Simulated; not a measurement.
# W12O slab: relaxing the atoms and phonons

Aim: for W12O slab, 2 runs in a chain (relaxing the atoms and phonons).

Computed with an electronic-structure code (DFT PBE, scalar-relativistic, plane waves, PAW, unless a step's input says otherwise).

**1. Starting point**

It takes space group P1 (No. 1, triclinic). The conventional cell has a = 2.741 Å, b = 5.249 Å, c = 32.428 Å, α = 90.00°, β = 90.00°, γ = 100.02°. W (site symmetry 1) has 6 W at 2.74 Å in its first shell of neighbours. W (site symmetry 1) has 8 W at 2.74 Å in its first shell of neighbours. Only part of the 13 independent sites is listed.

Structure file:

```cif
data_structure
_symmetry_space_group_name_H-M 'P 1'
_symmetry_Int_Tables_number 1
_cell_length_a 5.4819
_cell_length_b 2.7410
_cell_length_c 32.4280
_cell_angle_alpha 90.000
_cell_angle_beta 90.000
_cell_angle_gamma 109.471
_cell_volume 459.39
loop_
_atom_site_label
_atom_site_type_symbol
_atom_site_fract_x
_atom_site_fract_y
_atom_site_fract_z
_atom_site_occupancy
W1 W 0.00000 0.00000 0.15419 1
W2 W 0.50000 0.00000 0.15419 1
W3 W 0.25000 0.50000 0.22320 1
W4 W 0.75000 0.50000 0.22320 1
W5 W 0.00000 0.00000 0.29222 1
W6 W 0.50000 0.00000 0.29222 1
W7 W 0.25000 0.50000 0.36123 1
W8 W 0.75000 0.50000 0.36123 1
W9 W 0.00000 0.00000 0.43025 1
W10 W 0.50000 0.00000 0.43025 1
W11 W 0.25000 0.50000 0.49926 1
W12 W 0.75000 0.50000 0.49926 1
O1 O 0.57600 0.84800 0.53781 1
```

**2. Relaxing the atoms: W12O slab, no spin**

The input, input.yaml:

```yaml
crystal:
  lattice:
    - [3.165, 4.4759859249, 0.0]
    - [1.5825, -2.2379929625, 0.0]
    - [0.0, 0.0, 32.4279577747]
  atoms:
    - { symbol: W, position: [0.0, 0.0, 0.1541879398] }
    - { symbol: W, position: [0.5, 0.0, 0.1541879398] }
    - { symbol: W, position: [0.25, 0.5, 0.2232022446] }
    - { symbol: W, position: [0.75, 0.5, 0.2232022446] }
    - { symbol: W, position: [0.0, 0.0, 0.2922165494] }
    - { symbol: W, position: [0.5, 0.0, 0.2922165494] }
    - { symbol: W, position: [0.25, 0.5, 0.3612308542] }
    - { symbol: W, position: [0.75, 0.5, 0.3612308542] }
    - { symbol: W, position: [0.0, 0.0, 0.430245159] }
    - { symbol: W, position: [0.5, 0.0, 0.430245159] }
    - { symbol: W, position: [0.25, 0.5, 0.4992594638] }
    - { symbol: W, position: [0.75, 0.5, 0.4992594638] }
    - { symbol: O, position: [0.576, 0.848, 0.5378064488] }
scf:
  occupations: { method: methfessel_paxton, width: 0.1 }
output:
  forces: true
  write_density: true
  write_potential: true
  elf: true
  volumetric_format: npy
hamiltonian:
  xc: pbe
kpoints:
  mp_grid: { grid: [6, 12, 1] }
efield:
  axis: 3
  dipole_correction: true
relax:
  f_tol: 0.01
  max_steps: 60
  constraints: [{ sites: [0, 1, 2, 3, 4, 5] }]
```

The run is started by

```console
$ dft run input.yaml --threads 4 --pin off --max-ram 8192MiB --backend cpu --events-out ev --progress --plain --runs-dir out
```

The log of the run:

```text
Warning: RAYON_NUM_THREADS=4 ignored (pool sized by the plan → 4); use --threads N
Engine: dft, x86_64-unknown-linux-gnu
Pseudopotentials: kind: paw
Pseudopotential: W, paw, valence charge 14, recommended cutoff 420 eV (normal), W.paw
Pseudopotential: O, paw, valence charge 6, recommended cutoff 420 eV (normal), O.paw
Functional definition: PBE
  parameter kappa = 0.804
  parameter beta = 0.06672455060314922
  exchange = pbe_x(kappa = kappa, mu = beta*pi^2/3)
  correlation = pbe_c(beta = beta)
Crystal: 13 atoms, lattice volume = 459.391 Å³
Basis set: ecut = 420 eV, 9041 PW (Γ), exchange–correlation on 80×40×450 points (8 copies of the dense FFT grid, shifted against one another)
Bands: 105, of which v1, the nominal top of the filled ones, is band 87 counted from 1 (86 counted from 0)
Symmetry: 1 space group operations
Space group: P1 (ITA 1), of the structure as read, at distance tolerance 7.7e-5 Å
k-points: 38 of 72 (time reversal used)
Non-local potential: W, projectors of the file, l = 0: 3, l = 1: 2, l = 2: 2, l = 3: 1
Non-local potential: O, projectors of the file, l = 0: 2, l = 1: 2, l = 2: 1
PAW form: soft (Blöchl's): semilocal exchange-correlation on the pseudo side does not see the compensation charge
PAW one-centre angular grid: W, 590 points (default); XC on 64 Gauss nodes
PAW one-centre angular grid: O, 110 points (default); XC on 64 Gauss nodes
Initial density: superposition of atomic densities (neutral atoms: chi_scale 0, normalization atom), corrected by the library's trained network
Initial wavefunctions: pseudopotential atomic-orbital guess
Functional: x = pbe(κ = 0.804, μ = 0.2195149727645171), c = pbe(β = 0.06672455060314922)
SCF iter   1: F=—  HF=-125181.088934 eV  |F-HF|=—  |Δ(HF+E_count)|=         —  Δρ=5.92e-3  dr2=1.77e0  ethr=1.77e-3  p=-0.044 e·Å  D=-1.75e-2 V/Å  ΔV_dip=0.57 eV  dr2_dipole=3.72e-1  V_vac-E_F(+/−)=5.47/4.90 eV  ⟨swp⟩=9.2  Hψ=19766  notcnv=0
efield: sawtooth ramp at fractional position 0.7960 (placed from the atoms, in the widest stretch of the axis that holds none; the zero of the levels goes with the place), width 0.1000; the density the first Hamiltonian is built on has a dipole p = -0.044 e·Å; the dipole correction subtracts the counter field D = -1.75e-2 V/Å, which shifts the + side's vacuum level by +0.57 eV against the − side's; the planar-averaged density in the ramp window peaks in size at 1.1e-5 e/Å³
preconditioner: auto → LDOS  [metal: Δε(μ)=0.015 eV  Ē_g=5.479 eV  σ=0.100 eV  W_gap=0.12  n_scr=64 (ndim 8)  ℏωp=15.3 eV  f_vac=0.525  D(μ)=6.11/eV (n_scr^D=34)  β→1.0]
SCF iter   2: F=—  HF=-125181.075723 eV  |F-HF|=—  |Δ(HF+E_count)|=   1.32e-2  S|Δr|=    0.00e0  Δρ=4.35e-3  dr2=6.48e-1  ethr=1.02e-3  p=-0.032 e·Å  D=-1.27e-2 V/Å  ΔV_dip=0.41 eV  dr2_dipole=3.26e-4  V_vac-E_F(+/−)=5.22/4.81 eV  ⟨swp⟩=2.3  Hψ=4974  notcnv=0  defer=351
SCF iter   3: F=—  HF=-125181.031228 eV  |F-HF|=—  |Δ(HF+E_count)|=   4.45e-2  S|Δr|=    0.00e0  Δρ=5.10e-4  dr2=1.24e-2  ethr=3.72e-4  p=-0.030 e·Å  D=-1.18e-2 V/Å  ΔV_dip=0.38 eV  dr2_dipole=7.01e-3  V_vac-E_F(+/−)=5.27/4.89 eV  ⟨swp⟩=2.0  Hψ=4835  notcnv=0  defer=352
SCF iter   4: F=—  HF=-125181.032387 eV  |F-HF|=—  |Δ(HF+E_count)|=   1.16e-3  S|Δr|=    0.00e0  Δρ=2.37e-4  dr2=7.32e-4  ethr=7.12e-6  p=-0.026 e·Å  D=-1.02e-2 V/Å  ΔV_dip=0.33 eV  dr2_dipole=2.88e-6  V_vac-E_F(+/−)=5.25/4.92 eV  ⟨swp⟩=2.3  Hψ=5111  notcnv=0  defer=352
SCF iter   5: F=—  HF=-125181.031646 eV  |F-HF|=—  |Δ(HF+E_count)|=   7.41e-4  S|Δr|=    0.00e0  Δρ=8.40e-5  dr2=7.45e-5  ethr=4.21e-7  p=-0.025 e·Å  D=-1.00e-2 V/Å  ΔV_dip=0.32 eV  dr2_dipole=9.47e-7  V_vac-E_F(+/−)=5.24/4.92 eV  ⟨swp⟩=3.2  Hψ=6648  notcnv=0  defer=181
SCF iter   6: F=—  HF=-125181.031653 eV  |F-HF|=—  |Δ(HF+E_count)|=   7.12e-6  S|Δr|=    0.00e0  Δρ=3.30e-5  dr2=1.45e-5  ethr=4.28e-8  p=-0.025 e·Å  D=-9.79e-3 V/Å  ΔV_dip=0.32 eV  dr2_dipole=3.17e-8  V_vac-E_F(+/−)=5.24/4.92 eV  ⟨swp⟩=2.8  Hψ=6591  notcnv=0  defer=181
SCF iter   7: F=-125181.031656 eV  HF=-125181.031656 eV  |F-HF|=4.16e-9  |Δ(HF+E_count)|=   2.98e-6  S|Δr|=    0.00e0  Δρ=1.34e-5  dr2=1.96e-6  ethr=1.44e-9  p=-0.025 e·Å  D=-9.67e-3 V/Å  ΔV_dip=0.31 eV  dr2_dipole=9.19e-9  V_vac-E_F(+/−)=5.24/4.92 eV  ⟨swp⟩=12.9  Hψ=38223  notcnv=0
SCF 1 converged in 7 iterations: F = -125181.031656 eV  dr2 = 1.96e-6
relax step   1: F+E_penalty+E_count = -125181.03165645 eV  Δ(F+E_penalty+E_count) = +0.000e0 eV  max|allowed force component| = 1.157e0 eV/Å  Δτ_max = 0.0000 Å  (7 SCF iters, dr2 threshold 2.50e-6 eV, accepted)
[... 12 lines left out ...]
relax step   2: F+E_penalty+E_count = -125181.01797516 eV  Δ(F+E_penalty+E_count) = +1.368e-2 eV  max|allowed force component| = 1.598e0 eV/Å  Δτ_max = 0.1946 Å  (6 SCF iters, dr2 threshold 8.37e-5 eV, rejected (line search))
[... 13 lines left out ...]
relax step   3: F+E_penalty+E_count = -125181.18725809 eV  Δ(F+E_penalty+E_count) = -1.556e-1 eV  max|allowed force component| = 2.593e-1 eV/Å  Δτ_max = 0.0962 Å  (9 SCF iters, accepted)
[... 11 lines left out ...]
relax step   4: F+E_penalty+E_count = -125181.19408962 eV  Δ(F+E_penalty+E_count) = -6.832e-3 eV  max|allowed force component| = 5.872e-2 eV/Å  Δτ_max = 0.0705 Å  (6 SCF iters, dr2 threshold 4.20e-6 eV, accepted)
[... 9 lines left out ...]
relax step   5: F+E_penalty+E_count = -125181.19498275 eV  Δ(F+E_penalty+E_count) = -8.931e-4 eV  max|allowed force component| = 3.040e-2 eV/Å  Δτ_max = 0.0152 Å  (6 SCF iters, dr2 threshold 2.16e-7 eV, accepted)
[... 8 lines left out ...]
relax step   6: F+E_penalty+E_count = -125181.19507301 eV  Δ(F+E_penalty+E_count) = -9.027e-5 eV  max|allowed force component| = 5.409e-3 eV/Å  Δτ_max = 0.0025 Å  (5 SCF iters, accepted)
NSCF: frozen V_eff on 38 k-points
the band table was solved once a step of the walk had ended and its energy, with any forces and stress, was formed, with the checks that follow a solve (23354 applications of the Hamiltonian). They found nothing against the state; the energy, forces and stress were not computed again (output.eigenvalues in the input reference)
WARN: The input density's exchange-correlation potential varies sharply where the density is thin. Do not read a vacuum level from v_tot or v_xc, or from such a field of the output density. On a cell that repeats whose density bears no net charge and no dipole along the vacuum's axis use v_es (v_loc + v_h of the components); under efield.dipole_correction with no amplitude use v_es + v_field, which holds any external_charges[].barrier, or the levels of the report's work_function block, which leave it out; under a non-zero efield.amplitude the vacuum is tilted and has no level; on a cell that repeats and bears such a dipole with no correction it is tilted too, and efield.dipole_correction with no amplitude gives each side of its ramp a level where efield: is served; in a cell that repeats whose density bears a net charge (total_charge, or a fill off its count) it is curved and has none; of a slab under crystal.periodic whose density bears no net charge use v_es, which has a level on each side, short of where the two are joined; of another it falls or rises all the way out and has none; of a slab beside external_charges read slab_vacuum_level instead, which it has where they leave it neutral. The grid or the basis barely resolves most such structure, and the values can differ between equally converged runs; as a rule a tighter scf.convergence.dr2_threshold does not remove it. Where the density itself ripples (under the LDA too) a higher basis.ecutwfc lessens it. The files hold the spikes' plane waves up to the density's cutoff. Files: v_tot and the like, and their columns of v_z.tsv (output.write_potential); v_xc and the like, and their columns of v_comp_z.tsv (output.write_potential_components); where files of the output density stand in their place, no point of their own thin density is over the threshold below, and this is of outcome.potential() and, of a run that writes arrays (npy), the arrays of these names. Measured: with its Gaussian average of σ = 0.25 Å subtracted twice, the exchange-correlation potential is over 0.1 eV at 2 of the grid points where the equally averaged density (valence and model cores) is under 1e-3 e/Å³, and 0.105 eV at the most among them, at an averaged density of 9.1e-8 e/Å³. See output.write_potential in the manual, Limitations
SCF converged after 5 iterations
Stability not checked: this state was not tested for a lower state beside it, because cold or Methfessel-Paxton smearing, or corrected tetrahedra, fill the levels in a way that the test cannot read (fill_not_monotonic; see scf.lower_state_search)
Free energy (F): -125181.195073 eV
Harris-Foulkes:  -125181.195073 eV  (|F-HF|=3.39e-8)
Internal energy: -125181.194930 eV  (E = F + TS)
E sigma→0 (E₀):  -125181.195037 eV
Entropy (-TS):   -0.000143 eV (-0.011 meV/atom)
Fermi energy:    6.723764 eV
Step filling:    the computed levels leave a gap of 0.0094 eV = 0.1 smearing widths at the electron count; against every level under it full and every level over it empty, smearing changes F+E_penalty+E_count by -0.245 meV and its σ→0 estimate by -0.209 meV
Dipole field:    D = -0.004211 V/Å  (p = -0.010689 e·Å, saw-weighted, corrected)
Work function:   Φ+ = 5.0616 eV   Φ− = 4.9250 eV
Levels:          The Fermi level and band energies are counted from a zero that moves with the ramp; work functions are not
--- Per-component energies (eV) ---
  E_band       = -3665.017635
  E_kinetic    = 5563.276944
  E_local      = -350928.590835  (includes V_loc(G=0)·N_el)
  E_nonlocal   = 56.341097
  E_hartree    = 173064.614601
  E_xc         = -3270.334427
  E_vxc        = -2950.694492  (∫ρ·V_xc dr)
  E_paw        = -102907.177411  (= ΣΔE_a)
  E_vpaw       = -1534.299692  (= ΣTr[D̂ρ^β])
  E_aug_tail   = 0.001707  (compensation charges beyond the density's cutoff)
  E_efield     = 0.000023  (sawtooth field / dipole correction)
  E_vefield    = -0.271199  (∫n·V_field dr)
  E_ewald      = 153240.673371
  E_smearing   = -0.000143  (= −TS)
  E_closure    = 0.000000  (closes the sum)
  Σ components = -125181.195073   (vs F -125181.195073, Δ=0.00e0)
--- Forces (eV/Å), atoms counted from 1 ---
  atom   1  W      0.01675376    -0.02637727     0.40995935
  atom   2  W     -0.00921616    -0.00041797     0.42506865
  atom   3  W      0.00576162    -0.02450186    -0.67512076
  atom   4  W     -0.01391046     0.03780752    -0.68684832
  atom   5  W      0.02658877     0.04741112     0.34441766
  atom   6  W     -0.02438828    -0.03706339     0.18248317
  atom   7  W     -0.00099247     0.00085187    -0.00114653
  atom   8  W     -0.00142579     0.00055340     0.00068572
  atom   9  W      0.00540874    -0.00407110     0.00169165
  atom  10  W     -0.00084800     0.00496061    -0.00102234
  atom  11  W     -0.00366043     0.00035572     0.00036455
  atom  12  W     -0.00115118     0.00129582    -0.00309715
  atom  13  O      0.00110231    -0.00080339     0.00255486
  max |Σ_I F_I| component: 2.24e-5 eV/Å
--- Band table (eV; the first three rows and the last of 38) ---
  k-point 0: bands = ["-67.7451", "-67.5229", "-67.3893", "-67.3697", "-67.3283", "-67.2875", "-67.2862", "-67.2710", "-67.2627", "-67.2501", "-67.2473", "-67.1947", "-32.4943", "-32.2946", "-32.2664", "-32.2427", "-32.1715", "-32.1459", "-32.1158", "-31.9435", "-31.9038", "-31.8004", "-31.6330", "-31.5843", "-31.5487", "-31.5193", "-31.4851", "-31.4469", "-31.4195", "-31.3834", "-31.3674", "-31.3018", "-31.2774", "-31.1968", "-31.1679", "-31.1284", "-31.1200", "-31.0868", "-31.0649", "-31.0513", "-31.0451", "-31.0389", "-31.0162", "-30.9912", "-30.9868", "-30.9824", "-30.9429", "-30.8442", "-13.1150", "-2.5925", "-1.8315", "-0.8040", "-0.2941", "-0.0326", "0.3583", "0.5760", "0.6817", "0.7502", "1.1596", "1.3855", "1.6229", "2.0931", "2.2547", "2.9839", "3.2375", "3.2633", "3.3034", "3.4761", "3.5633", "3.6803", "3.7117", "4.1273", "4.2530", "4.6455", "4.9318", "5.0149", "5.0697", "5.1369", "5.2331", "5.3579", "5.4455", "5.6180", "5.8442", "5.9538", "6.2279", "6.4200", "6.6540", "6.9729", "7.5283", "7.6250", "7.8215", "8.3537", "8.3966", "8.5127", "8.5448", "8.5835", "8.7170", "8.7478", "8.7570", "8.8437", "8.9779", "8.9843", "9.0019", "9.0248", "9.1218"]
[... 3 lines left out ...]
--- Relaxed structure (6 steps of the walk, 5 accepted, 0 SCFs on fresh bases) ---
  F+E_penalty+E_count = -125181.19507301 eV   max|allowed force component| = 5.409e-3 eV/Å
  atoms:
    - { symbol: W, position: [0.0, 0.0, 0.1541879398] }
    - { symbol: W, position: [0.5, 0.0, 0.1541879398] }
    - { symbol: W, position: [0.25000000000000006, 0.5, 0.2232022446] }
    - { symbol: W, position: [0.75, 0.5, 0.2232022446] }
    - { symbol: W, position: [0.0, 0.0, 0.2922165494] }
    - { symbol: W, position: [0.5, 0.0, 0.2922165494] }
    - { symbol: W, position: [0.25037250844666453, 0.4971236749553764, 0.3618725467796271] }
    - { symbol: W, position: [0.749247200949587, 0.5036524590933585, 0.3617583059130907] }
    - { symbol: W, position: [-0.0032159937146239706, 0.006195649203962225, 0.43124007169801165] }
    - { symbol: W, position: [0.4992472490845524, 0.004793630916125613, 0.43254580038344476] }
    - { symbol: W, position: [0.2370661064522218, 0.5345370600577548, 0.49977775969773847] }
    - { symbol: W, position: [0.7497071365599337, 0.49320228395661636, 0.5016333801696896] }
    - { symbol: O, position: [0.552120162665675, 0.8549491850637231, 0.5373938246270132] }
```

Wall time 2.7 min (4 threads of AMD EPYC 9R14 (Zen 4), shared host); peak memory 2.4 GiB.

Relaxation path:

| step | energy from step 1 (eV/cell) | largest force component (eV/Å) |
| --- | --- | --- |
| 1 | 0.0000 | 1.1573 |
| 2 | 0.0137 | 1.5982 |
| 3 | -0.1556 | 0.2593 |
| 4 | -0.1624 | 0.0587 |
| 5 | -0.1633 | 0.0304 |
| 6 | -0.1634 | 0.0054 |

Step 1 is the start. Step 2 was tried and not accepted.

The cell repeats along c, and a dipole correction in the vacuum removes the field between the copies.

Atoms 1, 2, 3, 4, 5, 6 (counted from 1; the input counts from 0) are held at their places.

Density in a lattice plane of the grid's cell (edges 5.48 and 32.43 Å, at 0.000 of the third edge), which holds W.

Ten even steps from ' ' (0.00 e/Å³) to '@' (4.96 e/Å³):
```
            
            
            
            
            
            
            
            
      ::..  
            
##  ..%%....
..    ..    
            
@@....@@....
            
            
%%::::%%::::
            
            
            
```
Columns run along the first of these edges and rows up along the second, over one cell in 6 and 20 even steps from the bottom left corner. Atoms in the plane (fractional): W at (0.00, 0.15), W at (0.50, 0.15), W at (0.00, 0.29), W at (0.50, 0.29), W at (1.00, 0.43), W at (0.50, 0.43).

ELF in the same plane.

Ten even steps from ' ' (0.00) to '@' (0.83):
```
            
            
            
            
            
            
            
            
--==..@@@@..
++==--::::++
%%::::%%::::
--====--====
++====++====
--====--====
==++++==++++
++++++++++++
..++++..++++
  ::::  ::::
            
            
```
Columns run along the first of these edges and rows up along the second, over one cell in 6 and 20 even steps from the bottom left corner. Atoms in the plane (fractional): W at (0.00, 0.15), W at (0.50, 0.15), W at (0.00, 0.29), W at (0.50, 0.29), W at (1.00, 0.43), W at (0.50, 0.43).

Both are smooth fields of the valence electrons: close to the nuclei they are not physical.

The highest ELF values outside the cores: 0.87 beside O, off the lines to its neighbours, 0.7 Å from O; 0.61 between the atoms, 1.6 Å from W; 0.51 outside the outer layer, 1.7 Å from W.

**3. Phonons**

It takes the final geometry of step 2.

The input, input.yaml:

```yaml
crystal:
  lattice:
    - [3.165, 4.4759859249, 0.0]
    - [1.5825, -2.2379929625, 0.0]
    - [0.0, 0.0, 32.4279577747]
  atoms:
    - { symbol: W, position: [0.0, 0.0, 0.1541879398] }
    - { symbol: W, position: [0.5, 0.0, 0.1541879398] }
    - { symbol: W, position: [0.25, 0.5, 0.2232022446] }
    - { symbol: W, position: [0.75, 0.5, 0.2232022446] }
    - { symbol: W, position: [0.0, 0.0, 0.2922165494] }
    - { symbol: W, position: [0.5, 0.0, 0.2922165494] }
    - { symbol: W, position: [0.2503725084, 0.497123675, 0.3618725468] }
    - { symbol: W, position: [0.7492472009, 0.5036524591, 0.3617583059] }
    - { symbol: W, position: [-0.0032159937, 0.0061956492, 0.4312400717] }
    - { symbol: W, position: [0.4992472491, 0.0047936309, 0.4325458004] }
    - { symbol: W, position: [0.2370661065, 0.5345370601, 0.4997777597] }
    - { symbol: W, position: [0.7497071366, 0.493202284, 0.5016333802] }
    - { symbol: O, position: [0.5521201627, 0.8549491851, 0.5373938246] }
scf:
  occupations: { method: methfessel_paxton, width: 0.1 }
output: {}
hamiltonian:
  xc: pbe
kpoints:
  mp_grid: { grid: [6, 12, 1] }
efield:
  axis: 3
  dipole_correction: true
phonons:
  method: fd
  supercell: [1, 1, 1]
  amplitude: 0.015
  rigid_motions: translations
  displaced_sites: [12]
```

The run is started by

```console
$ dft run input.yaml --threads 4 --pin off --max-ram 8192MiB --backend cpu --events-out ev --progress --plain --runs-dir out
```

The log of the run (excerpt; [...] marks lines left out):

```text
Warning: RAYON_NUM_THREADS=4 ignored (pool sized by the plan → 4); use --threads N
[...]
[... 4 set-up lines as earlier in the session ...]
[...]
Crystal: 13 atoms, lattice volume = 459.391 Å³
Basis set: ecut = 420 eV, 9041 PW (Γ), exchange–correlation on 80×40×450 points (8 copies of the dense FFT grid, shifted against one another)
Bands: 105, of which v1, the nominal top of the filled ones, is band 87 counted from 1 (86 counted from 0)
[... 1 set-up line as earlier in the session ...]
k-points: 38 of 72 (time reversal used)
[...]
--- Phonons: 6 displaced members + reference (amplitude 0.015 Å, Σ member SCF iterations 47) ---
  symmetry images taken by strict's conditions (phonons.symmetry_images: auto; settled by no image being taken that strict refuses)
  force constants formed among 1 of 13 sites (O 12); the other 12 at rest. The modes move the named sites alone.
  the frequencies, the zero-point energy and the sums are of the block with the acoustic sum rule laid on its rows. Row sums over every site: 1.0e-4 eV/Å² at the most
  transpose residual: 1.8e-3 eV/Å²
  largest component of a force at the reference: 2.5e-3 eV/Å on a named site, 6.9e-1 eV/Å on a site at rest
  frequencies among the named sites at Γ of the cell (cm⁻¹): 356.53 389.64 554.09
  unstable modes among the named sites: 0
  frequencies as built, with no sum rule (cm⁻¹): 356.53 389.64 554.09
  zero-point energy: 0.080606 eV/cell   skipped modes (ω ≤ 0): 0
  not written: the harmonic force-constant file, the file of eigenvectors (these modes' are written with the force constants), the density of states and the dispersion, which are of every site
```

Run time: 3.2 min. Hardware: 4 threads of AMD EPYC 9R14 (Zen 4), shared host; peak memory 2.6 GiB.

**4. Summary of results**

| step | energy (eV) | gap on the mesh (eV) | time |
| --- | --- | --- | --- |
| 2 | -125181.195 | 0.00 | 2.7 min |

| quantity | value |
| --- | --- |
| highest modes with the other atoms held (step 3) | 357, 390, 554 cm⁻¹ |

**Reading.** The modes of step 3 move 1 of the 13 atoms alone, the rest held, so they are local, harmonic estimates and the soft ones are least sound. Spin-orbit coupling is left out for W. The final runs have no spin polarisation, so a magnetic state may lie lower.
